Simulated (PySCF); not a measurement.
# Lr¹⁰²⁺: dipole response in even-tempered 16s7p4d3f3g

Aim: the static polarisability and the C₆ coefficient of Lr¹⁰²⁺, method by method.

Method: unrestricted determinants in a Gaussian basis, no spin-orbit coupling in the energies. Code: PySCF 2.14.0.

## Step 1: What is computed

```
Element     : lawrencium (Z = 103)
Basis       : an even-tempered Gaussian basis (16 s from 420 bohr⁻², ratio 2.2; 7 p from 630 bohr⁻², ratio 2.4; 4 d from 1900 bohr⁻², ratio 2.4; 3 f from 2800 bohr⁻², ratio 2.4; 3 g from 4300 bohr⁻², ratio 2.4)
Hamiltonian : scalar relativity by spin-free X2C-1e
State 1     : Lr¹⁰²⁺: 1s1, 2S determinant
Methods     : UHF, PBE0
```

Outer shells as boxes (Hund's rule):

Lr102+ 1s1
```
1s [↑ ]
```

One driver process ran all states and methods and kept the integrals in memory. Each run is shown as the PySCF script that is equivalent to it; the logs are those of the runs themselves. The driver starts from symmetry-adapted Hartree-Fock orbitals, holds the occupation by maximum overlap and uses a logarithmic radial grid for functionals, so a plain start would take other cycles.

The integrals over 105 functions and the set-up took 1.1 s of CPU time.

## Step 2: Lr¹⁰²⁺, method by method

UHF:

Contents of input.py:

```python
from pyscf import gto, scf, dft, mp, cc
mol = gto.M(atom="Lr 0 0 0", charge=102, spin=1, symmetry="D2h",
            basis=gto.etbs([(0, 16, 420, 2.2), (1, 7, 630, 2.4), (2, 4, 1900, 2.4), (3, 3, 2800, 2.4), (4, 3, 4300, 2.4)]),
            nucmod="G")
mf = scf.UHF(mol).sfx2c1e()
mf.irrep_nelec = {'Ag': (1, 0)}
mf.kernel()
```

Output:

```text
damping factor = 0
level_shift factor = 0
DIIS = <class 'pyscf.scf.diis.CDIIS'>
diis_start_cycle = 1
diis_space = 10
diis_damp = 0
SCF conv_tol = 1e-09
SCF conv_tol_grad = None
number electrons alpha = 1  beta = 0
cycle= 1 E= -6369.91959102429  delta_E= -7.28e-12  |g|= 1.45e-10  |ddm|= 1.15e-12
converged SCF energy = -6369.91959102429  <S^2> = 0.75  2S+1 = 2
```

CPU time 5.8 s on a shared host, the integrals not counted.

Orbital energies by shell (radii are means over both spins):

```
shell  electrons  mean orbital energy (eV)  spread (eV)  rms radius (bohr)
 1s α          1                 -173334.3            0             0.0125
```

⟨S²⟩ = 0.750, ⟨L²⟩ = 0.00.

The driver then solved the coupled dipole response at imaginary frequencies: mean α = 1.846e-08 bohr³, C₆ = 1.408e-12 au for a like pair.

PBE0:

input.py, as changed from the run before:

```diff
@@ -4,3 +4,3 @@
             nucmod="G")
-mf = scf.UHF(mol).sfx2c1e()
+mf = dft.UKS(mol, xc="PBE0").sfx2c1e()
 mf.irrep_nelec = {'Ag': (1, 0)}
```

Output:

```text
damping factor = 0
level_shift factor = 0
DIIS = <class 'pyscf.scf.diis.CDIIS'>
diis_start_cycle = 1
diis_space = 10
diis_damp = 0
SCF conv_tol = 1e-09
SCF conv_tol_grad = None
number electrons alpha = 1  beta = 0
XC functionals = PBE0
    C. Adamo and V. Barone.,  J. Chem. Phys. 110, 6158 (1999)
    M. Ernzerhof and G. E. Scuseria.,  J. Chem. Phys. 110, 5029 (1999)
cycle= 1 E= -6371.62254802511  delta_E= -0.00641  |g|= 0.0267  |ddm|= 0.000419
cycle= 2 E= -6371.62254804057  delta_E= -1.55e-08  |g|= 3.99e-05  |ddm|= 8.04e-07
cycle= 3 E= -6371.62254804057  delta_E= 1.82e-12  |g|= 9.67e-09  |ddm|= 1.36e-09
converged SCF energy = -6371.62254804057  <S^2> = 0.75  2S+1 = 2
```

CPU time 3.9 s on a shared host, the integrals not counted.

The driver then solved the coupled dipole response at imaginary frequencies: mean α = 1.849e-08 bohr³, C₆ = 1.411e-12 au for a like pair.

Radial density 4πr²ρ of Lr¹⁰²⁺ at UHF, without picture-change correction:

```
r (bohr)   density  spin density
0.000284      8.35         8.349
0.000478      14.4        14.371
0.000804      23.7        23.709
 0.00135      37.1        37.070
 0.00228      53.7        53.672
 0.00383      68.4        68.418
 0.00644      70.5        70.490
  0.0108      50.8        50.799
  0.0182      20.0        20.023
  0.0306      2.85         2.847
  0.0515    0.0725         0.073
  0.0867  9.08e-05         0.000
```

## Step 3: The response side by side

Lr¹⁰²⁺, in atomic units:

```
method     mean α  C₆ (like pair)      S(−4)
   UHF  1.846e-08       1.408e-12  6.459e-16
  PBE0  1.849e-08       1.411e-12  6.489e-16
```

α(iu) at PBE0:

```
u (hartree)  α(iu) (bohr³)
          0      1.849e-08
        600      1.826e-08
       1200      1.761e-08
       2400      1.542e-08
       3600      1.283e-08
       4800      1.043e-08
       6000      8.440e-09
       9000      5.139e-09
      12000      3.350e-09
      18000      1.695e-09
      30000      6.618e-10
```

## Step 4: Results

```
   quantity                                      value
α of Lr¹⁰²⁺  1.846e-08 (UHF) to 1.849e-08 (PBE0) bohr³
```

A single London oscillator with the computed α and C₆ of Lr¹⁰²⁺ at UHF would have ω = 4 C₆ / (3 α²) = 5510 hartree. All values hold for this basis alone; no basis-set limit was taken.
